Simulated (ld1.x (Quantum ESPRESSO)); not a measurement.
# A TM potential for Fe, from input to tests

Aim: build the potential from the settings below, then test how well it stands in for the atom: other configurations, scattering, ghost states and the plane-wave cutoff that it needs.

Program: ld1.x (Quantum ESPRESSO) 7.5. Reference atom: PBE, scalar-relativistic, spherical and spin-unpolarised. All values are calculated.

### 1 The atom and the settings

Typed settings, in words:

* element: iron (Fe, Z = 26)
* type: norm-conserving Troullier–Martins (Kleinman–Bylander form)
* frozen core: [Ar]
* valence charge: 8
* reference configuration: 3d6 4s2 4p0
* partial waves: 4s (bound): rc 1.90 bohr; 3d (bound): rc 1.50 bohr; 4p (bound, empty): rc 3.20 bohr
* local potential: the p channel
* core correction: not asked for

The outer shells as boxes (Hund's rule for the drawing; the calculation is spin-unpolarised):

```
[Ar] core
3d [↑↓][↑ ][↑ ][↑ ][↑ ]
4s [↑↓]
4p [  ][  ][  ]
```

### 2 Generation

Contents of Fe.in:

```
 &input
   title='Fe', zed=26., rel=1, dft='PBE', iswitch=3,
   config='[Ar] 3d6 4s2 4p0',
   nld=3, rlderiv=3.50, eminld=-3.0, emaxld=5.0, deld=0.02
 /
 &inputp
   pseudotype=2, tm=.true., lloc=1,
   nlcc=.false.,
   file_pseudopw='Fe.UPF', file_wfcaegen='ae.wfc', file_wfcncgen='nc.wfc', file_beta='beta', file_chi='chi'
 /
3
4S  1  0   2.00   0.00  1.90  1.90  0.0
3D  3  2   6.00   0.00  1.50  1.50  0.0
4P  2  1   0.00   0.00  3.20  3.20  0.0
 &test
   configts(1)='3d6 4s2 4p0'
 /
```

Command:

```bash
$ ld1.x < Fe.in > Fe.out
```

The output, Fe.out (without the banner and most projector matrices):

```text
     Program LD1 v.7.5
     --------------------------- All-electron run ----------------------------

     Fe
     scalar relativistic calculation

     atomic number is 26.00
     dft =PBE   lsd =0 sic =0 latt =0  beta=0.20 tr2=1.0E-14
     Exchange-correlation= PBE
                           (   1   4   3   4   0   0   0)
     mesh =1191 r(mesh) = 101.18024 a.u. xmin = -7.00 dx = 0.01250
     1 Ry =  13.60569312 eV, c = 137.03599908

     n l     nl                  e(Ry)          e(Ha)          e(eV)
     1 0     1S 1( 2.00)      -514.4115      -257.2057     -6998.9247
     2 0     2S 1( 2.00)       -60.2488       -30.1244      -819.7264
     2 1     2P 1( 6.00)       -51.3354       -25.6677      -698.4539
     3 0     3S 1( 2.00)        -6.9102        -3.4551       -94.0175
     3 1     3P 1( 6.00)        -4.4131        -2.2065       -60.0427
     3 2     3D 1( 6.00)        -0.5516        -0.2758        -7.5048
     4 0     4S 1( 2.00)        -0.3889        -0.1945        -5.2918
     4 1     4P 1( 0.00)        -0.0974        -0.0487        -1.3253

     final scf error:  5.6E-15 reached in  30 iterations

     Etot =   -2544.902313 Ry,   -1272.451157 Ha,  -34625.159902 eV

     Ekin =    2575.339029 Ry,    1287.669514 Ha,   35039.272513 eV
     Encl =   -6085.383349 Ry,   -3042.691675 Ha,  -82795.858387 eV
     Eh   =    1076.231767 Ry,     538.115884 Ha,   14642.879154 eV
     Exc  =    -111.089760 Ry,     -55.544880 Ha,   -1511.453182 eV

     normalization and overlap integrals

     s(1S/1S) =  1.000000  <r> =   0.0585  <r2> =    0.0046  r(max) =   0.0385
     s(2S/2S) =  1.000000  <r> =   0.2669  <r2> =    0.0841  r(max) =   0.2213
     s(2P/2P) =  1.000000  <r> =   0.2355  <r2> =    0.0682  r(max) =   0.1790
     s(3S/3S) =  1.000000  <r> =   0.8106  <r2> =    0.7587  r(max) =   0.6990
     s(3P/3P) =  1.000000  <r> =   0.8577  <r2> =    0.8683  r(max) =   0.7167
     s(3D/3D) =  1.000000  <r> =   1.1409  <r2> =    1.7649  r(max) =   0.7078
     s(4S/4S) =  1.000000  <r> =   2.9886  <r2> =   10.4166  r(max) =   2.4095
     s(4P/4P) =  1.000000  <r> =   4.4716  <r2> =   24.1571  r(max) =   3.3348

     ------------------------ End of All-electron run ------------------------

     --------------------- Generating NC pseudopotential ---------------------

      Generating local pot.: lloc=1, matching radius rcloc =   3.2000

      Wfc   4S  rcut= 1.900  Using Troullier-Martins method

      Wfc   3D  rcut= 1.517  Using Troullier-Martins method

     ------------------- End of pseudopotential generation -------------------

     [... the all-electron block is printed once more ...]


     Computing logarithmic derivative in   3.48397
     Computing logarithmic derivative in   3.48397
     Computing the partial wave expansion
     R is outside the sphere for l=    0 j= 0.00
       no projector for channel:   1
     R is outside the sphere for l=    2 j= 0.00

     ---------------------- Testing the pseudopotential ----------------------

     Fe
     scalar relativistic calculation

     atomic number is 26.00   valence charge is  8.00
     dft =PBE   lsd =0 sic =0 latt =0  beta=0.20 tr2=1.0E-14
     mesh =1191 r(mesh) = 101.18024 xmin = -7.00 dx = 0.01250

     n l     nl             e AE (Ry)        e PS (Ry)    De AE-PS (Ry)
     3 2     3D   1( 6.00)       -0.55159       -0.55159        0.00000
     1 0     4S   1( 2.00)       -0.38894       -0.38894       -0.00000
     2 1     4P   1( 0.00)       -0.09741       -0.09741        0.00000

     eps = 8.2E-15  iter = 10

     Etot =   -2544.902313 Ry,   -1272.451157 Ha,  -34625.159902 eV
     Etotps =   -40.880054 Ry,     -20.440027 Ha,    -556.201476 eV

     Ekin =      66.735624 Ry,      33.367812 Ha,     907.984417 eV
     Encl =     -73.170486 Ry,     -36.585243 Ha,    -995.535172 eV
     Ehrt =      39.126869 Ry,      19.563434 Ha,     532.348168 eV
     Ecxc =      -7.988267 Ry,      -3.994134 Ha,    -108.685909 eV
     Epseu=     -65.583794 Ry,     -32.791897 Ha,    -892.312979 eV

     ---------------------- End of pseudopotential test ----------------------
```

It took 1.4 s on 1 thread of Neoverse-V1, shared host. This counts the later configuration tests of the new file too.

All-electron and pseudo partial waves u(r) = r·R(r), from the program's wave files:

```tsv
r (bohr)	3d AE	3d PS	4s AE	4s PS
0.160	0.1870	0.0450	0.1585	0.0243
0.320	0.5595	0.2898	-0.0021	0.0497
0.480	0.8121	0.6762	-0.2213	0.0774
0.640	0.9136	0.9616	-0.2682	0.1090
0.800	0.9118	1.0197	-0.1840	0.1461
0.960	0.8569	0.9273	-0.0419	0.1909
1.120	0.7805	0.8037	0.1104	0.2456
1.280	0.6992	0.7020	0.2493	0.3111
1.440	0.6208	0.6208	0.3655	0.3852
1.600	0.5487	0.5487	0.4572	0.4604
1.760	0.4839	0.4839	0.5259	0.5260
1.920	0.4266	0.4266	0.5743	0.5743
2.080	0.3760	0.3760	0.6057	0.6057
2.240	0.3317	0.3317	0.6229	0.6229
2.400	0.2927	0.2927	0.6285	0.6285
2.560	0.2584	0.2584	0.6248	0.6248
2.720	0.2282	0.2282	0.6137	0.6137
2.880	0.2015	0.2015	0.5969	0.5969
3.040	0.1780	0.1780	0.5758	0.5758
3.200	0.1573	0.1573	0.5516	0.5516
3.360	0.1390	0.1390	0.5253	0.5253
3.520	0.1228	0.1228	0.4977	0.4977
3.680	0.1085	0.1085	0.4695	0.4695
3.840	0.0958	0.0958	0.4413	0.4413
4.000	0.0847	0.0847	0.4134	0.4134
4.160	0.0748	0.0748	0.3861	0.3861
```

### 3 Transferability test

Contents of Fe.test.in:

```
 &input
   title='Fe', zed=26., rel=1, dft='PBE', iswitch=2,
   config='[Ar] 3d6 4s2 4p0'
 /
 &test
   file_pseudo='Fe.UPF', nconf=8,
   configts(1)='3d6 4s2 4p0',
   configts(2)='3d6 4s1 4p0',
   configts(3)='3d6 4s0 4p0',
   configts(4)='3d5 4s0 4p0',
   configts(5)='3d6 4s1 4p1',
   configts(6)='3d6.5 4s1.5 4p0',
   configts(7)='3d7 4s0 4p0',
   configts(8)='3d6 4s1.5 4p0'
 /
```

Command:

```bash
$ ld1.x < Fe.test.in > Fe.test.out
```

Fe.test.out, the pseudopotential blocks, each with the warnings that came before it:

```text
     ---------------------- Testing the pseudopotential ----------------------

     Fe
     scalar relativistic calculation

     atomic number is 26.00   valence charge is  8.00
     dft =PBE   lsd =0 sic =0 latt =0  beta=0.20 tr2=1.0E-14
     mesh =1191 r(mesh) = 101.18024 xmin = -7.00 dx = 0.01250

     n l     nl             e AE (Ry)        e PS (Ry)    De AE-PS (Ry)
     3 2     3D   1( 6.00)       -0.55159       -0.55159        0.00000
     1 0     4S   1( 2.00)       -0.38894       -0.38894       -0.00000
     2 1     4P   1( 0.00)       -0.09741       -0.09741        0.00000

     eps = 6.8E-15  iter = 13

     Etot =   -2544.902313 Ry,   -1272.451157 Ha,  -34625.159902 eV
     Etotps =   -40.880055 Ry,     -20.440027 Ha,    -556.201481 eV

     Ekin =      66.735624 Ry,      33.367812 Ha,     907.984416 eV
     Encl =     -73.170486 Ry,     -36.585243 Ha,    -995.535174 eV
     Ehrt =      39.126869 Ry,      19.563434 Ha,     532.348170 eV
     Ecxc =      -7.988267 Ry,      -3.994134 Ha,    -108.685910 eV
     Epseu=     -65.583795 Ry,     -32.791897 Ha,    -892.312983 eV

     ---------------------- End of pseudopotential test ----------------------

     ---------------------- Testing the pseudopotential ----------------------

     Fe
     [...]
     n l     nl             e AE (Ry)        e PS (Ry)    De AE-PS (Ry)
     3 2     3D   1( 6.00)       -1.17273       -1.17304        0.00031
     1 0     4S   1( 1.00)       -0.90612       -0.90528       -0.00085
     2 1     4P   1( 0.00)       -0.53939       -0.53980        0.00041

     eps = 9.5E-16  iter = 21

     Etot =   -2544.260749 Ry,   -1272.130374 Ha,  -34616.430970 eV
     Etotps =   -40.238417 Ry,     -20.119208 Ha,    -547.471553 eV
     dEtot_ae =       0.641565 Ry
     dEtot_ps =       0.641638 Ry,   Delta E=      -0.000073 Ry

     [...]
     ---------------------- End of pseudopotential test ----------------------

     Warning: n=3, l=2 expected 0 nodes, found 1
     ---------------------- Testing the pseudopotential ----------------------

     Fe
     [...]
     n l     nl             e AE (Ry)        e PS (Ry)    De AE-PS (Ry)
     3 2     3D   1( 6.00)       -1.89018       -1.88080       -0.00938  !
     1 0     4S   1( 0.00)       -1.48462       -1.46965       -0.01498  !
     2 1     4P   1( 0.00)       -1.05088       -1.04445       -0.00643  !

     eps = 3.9E-15  iter =  9

     Etot =   -2543.069838 Ry,   -1271.534919 Ha,  -34600.227810 eV
     Etotps =   -39.053573 Ry,     -19.526787 Ha,    -531.350932 eV
     dEtot_ae =       1.832475 Ry
     dEtot_ps =       1.826482 Ry,   Delta E=       0.005993 Ry

     [...]
     ---------------------- End of pseudopotential test ----------------------

     ---------------------- Testing the pseudopotential ----------------------

     Fe
     [...]
     n l     nl             e AE (Ry)        e PS (Ry)    De AE-PS (Ry)
     3 2     3D   1( 5.00)       -3.17627       -3.23195        0.05568  !
     1 0     4S   1( 0.00)       -2.30054       -2.25609       -0.04445  !
     2 1     4P   1( 0.00)       -1.77381       -1.76610       -0.00771  !

     eps = 9.0E-15  iter =  8

     Etot =   -2540.554477 Ry,   -1270.277238 Ha,  -34566.004573 eV
     Etotps =   -36.515961 Ry,     -18.257981 Ha,    -496.824964 eV
     dEtot_ae =       4.347837 Ry
     dEtot_ps =       4.364094 Ry,   Delta E=      -0.016257 Ry

     [...]
     ---------------------- End of pseudopotential test ----------------------

     ---------------------- Testing the pseudopotential ----------------------

     Fe
     [...]
     n l     nl             e AE (Ry)        e PS (Ry)    De AE-PS (Ry)
     3 2     3D   1( 6.00)       -0.67538       -0.67660        0.00122
     1 0     4S   1( 1.00)       -0.46745       -0.46692       -0.00053
     2 1     4P   1( 1.00)       -0.15585       -0.15595        0.00010

     eps = 9.1E-15  iter = 23

     Etot =   -2544.600603 Ry,   -1272.300302 Ha,  -34621.054926 eV
     Etotps =   -40.578537 Ry,     -20.289268 Ha,    -552.099118 eV
     dEtot_ae =       0.301710 Ry
     dEtot_ps =       0.301518 Ry,   Delta E=       0.000192 Ry

     [...]
     ---------------------- End of pseudopotential test ----------------------

     ---------------------- Testing the pseudopotential ----------------------

     Fe
     [...]
     n l     nl             e AE (Ry)        e PS (Ry)    De AE-PS (Ry)
     3 2     3D   1( 6.50)       -0.40285       -0.38352       -0.01933  !
     1 0     4S   1( 1.50)       -0.34832       -0.34934        0.00102
     2 1     4P   1( 0.00)       -0.07918       -0.08051        0.00133

     eps = 1.5E-15  iter = 18

     Etot =   -2544.955774 Ry,   -1272.477887 Ha,  -34625.887277 eV
     Etotps =   -40.927944 Ry,     -20.463972 Ha,    -556.853041 eV
     dEtot_ae =      -0.053461 Ry
     dEtot_ps =      -0.047889 Ry,   Delta E=      -0.005572 Ry

     [...]
     ---------------------- End of pseudopotential test ----------------------

     ---------------------- Testing the pseudopotential ----------------------

     Fe
     [...]
     n l     nl             e AE (Ry)        e PS (Ry)    De AE-PS (Ry)
     3 2     3D   1( 7.00)       -0.84460       -0.80621       -0.03839  !
     1 0     4S   1( 0.00)       -0.79203       -0.79373        0.00171
     2 1     4P   1( 0.00)       -0.46057       -0.46487        0.00430

     eps = 5.4E-15  iter = 12

     Etot =   -2544.414572 Ry,   -1272.207286 Ha,  -34618.523850 eV
     Etotps =   -40.369628 Ry,     -20.184814 Ha,    -549.256771 eV
     dEtot_ae =       0.487741 Ry
     dEtot_ps =       0.510427 Ry,   Delta E=      -0.022686 Ry

     [...]
     ---------------------- End of pseudopotential test ----------------------

     ---------------------- Testing the pseudopotential ----------------------

     Fe
     [...]
     n l     nl             e AE (Ry)        e PS (Ry)    De AE-PS (Ry)
     3 2     3D   1( 6.00)       -0.84863       -0.84918        0.00055
     1 0     4S   1( 1.50)       -0.63870       -0.63892        0.00022
     2 1     4P   1( 0.00)       -0.30701       -0.30739        0.00038

     eps = 1.4E-15  iter = 25

     Etot =   -2544.646255 Ry,   -1272.323128 Ha,  -34621.676053 eV
     Etotps =   -40.623893 Ry,     -20.311946 Ha,    -552.716217 eV
     dEtot_ae =       0.256058 Ry
     dEtot_ps =       0.256162 Ry,   Delta E=      -0.000104 Ry

     [...]
     ---------------------- End of pseudopotential test ----------------------
```

The tests as a table, with energies relative to 3d6 4s2 4p0. A star marks tests that logged a warning.

```tsv
valence configuration	charge	ΔE all-electron (eV)	error AE − PS (meV)
3d6 4s1 4p0	+1	8.729	-1.0
3d6 4s0 4p0 *	+2	24.932	+82
3d5 4s0 4p0	+3	59.155	-221
3d6 4s1 4p1	0	4.105	+2.6
3d6.5 4s1.5 4p0	0	-0.727	-76
3d7 4s0 4p0	+1	6.636	-309
3d6 4s1.5 4p0	+0.5	3.484	-1.4
```

### 4 Does it scatter like the atom?

Taken from the files of the generation run. The phase is arctan(r·u′/u) with u = r·R, unwrapped, with energies in Ry. A pole is an energy at which the radial function vanishes at the test radius. The pseudo phase is shifted by a multiple of π to meet the all-electron one at the reference energy. Levels narrower than the energy grid can be missing from the poles. The last column is the largest difference on the grid between −1 and +1 Ry.

| channel | radius (bohr) | reference (Ry) | poles AE | poles PS | window around the reference with phases within 0.05 rad (Ry) | largest difference near zero (rad) |
| --- | --- | --- | --- | --- | --- | --- |
| s | 3.48 | -0.39 | 0.17, 4.21 | 0.18 | below 1.1 | 0.026 |
| p | 3.48 | -0.10 | 0.84, 4.97 | 0.81, 4.25 | below 1.7 | 0.007 |
| d | 3.48 | -0.55 | -0.52, 2.07 | -0.52, 2.57 | below 0.3 | 0.435 |

Phases (rad) along the scan:

```tsv
E (Ry)	d AE	d PS	p AE	p PS
-3.00	1.408	1.408	1.396	1.396
-2.52	1.394	1.394	1.378	1.378
-2.04	1.375	1.375	1.353	1.352
-1.56	1.347	1.348	1.314	1.313
-1.08	1.301	1.302	1.243	1.242
-0.60	0.808	0.816	1.064	1.063
-0.12	-1.935	-1.923	0.017	0.017
0.36	-2.257	-2.183	-1.339	-1.342
0.84	-3.670	-3.235	-1.572	-1.579
1.32	-4.461	-4.310	-1.689	-1.707
1.80	-4.652	-4.565	-1.821	-1.882
2.28	-4.751	-4.671	-2.151	-2.624
2.76	-4.840	-4.737	-3.700	-4.270
3.24	-4.978	-4.793	-4.407	-4.550
3.72	-5.483	-4.859	-4.569	-4.648
4.20	-7.265	-4.966	-4.643	-4.707
4.68	-7.640	-5.260	-4.690	-4.755
```

### 5 Cutoff and ghost test in a Bessel basis

A separate test, outside the generator: the pseudo-atom's Hamiltonian at the reference potential is diagonalised in spherical Bessel functions j_l(qr) that vanish at 20 bohr, with q² up to the cutoff.

All-electron valence levels (Ry): 4s -0.3889, 3d -0.5516, 4p -0.0974. The lowest levels of each channel (Ry) by cutoff; the last column sums, over occupied levels, occupation times the distance from the level at 400 Ry. A positive value at high cutoff is not a bound level.

```tsv
cutoff (Ry)	s #1	s #2	d #1	p #1	f #1	Σ f·Δε (mRy)
8	-4.3187	-0.3836	0.0583	-0.0973	0.1111	3670.1
21	-5.6378	-0.3882	0.0581	-0.0974	0.1111	3659.7
45	-5.9901	-0.3889	0.0466	-0.0974	0.1111	3589.1
70	-6.0232	-0.3889	-0.4751	-0.0974	0.1111	458.9
110	-6.0315	-0.3889	-0.5510	-0.0974	0.1111	3.5
120	-6.0318	-0.3889	-0.5513	-0.0974	0.1111	1.7
180	-6.0326	-0.3889	-0.5515	-0.0974	0.1111	0.7
230	-6.0327	-0.3889	-0.5516	-0.0974	0.1111	0.1
400	-6.0327	-0.3889	-0.5516	-0.0974	0.1111	0.0
```

The sum stays within 10 mRy from 110 Ry and within 1 mRy from 180 Ry. The sum leaves out empty levels, which can need more. Ghost test: ghost state, bound below the all-electron valence or empty levels of the same l: s at -82.1 eV.

### 6 Results

| quantity | value |
| --- | --- |
| cutoffs for 10 and 1 mRy, occupied levels | 110 Ry and 180 Ry |
| bound ghosts | s at -82.08 eV |
| largest test error (AE − PS) | -309 meV, for 3d7 4s0 4p0 |
| largest phase difference near zero energy, channels read | 0.435 rad |

What this shows: A bound ghost (s) makes it unfit for use: electrons can fall into a state that the atom doesn't have. By total energies transferability is poor: the largest error is 309 meV on 6.6 eV, for 3d7 4s0 4p0. It counts as hard, with 110 Ry needed at the looser tolerance. The slowest occupied level is 3d: taken alone it needs 110 Ry to come within 1 mRy, against 21 Ry for 4s. Near zero energy the largest phase difference among the channels read is 0.44 rad, in the d channel. These are tests on the free atom; a crystal test is still owed.
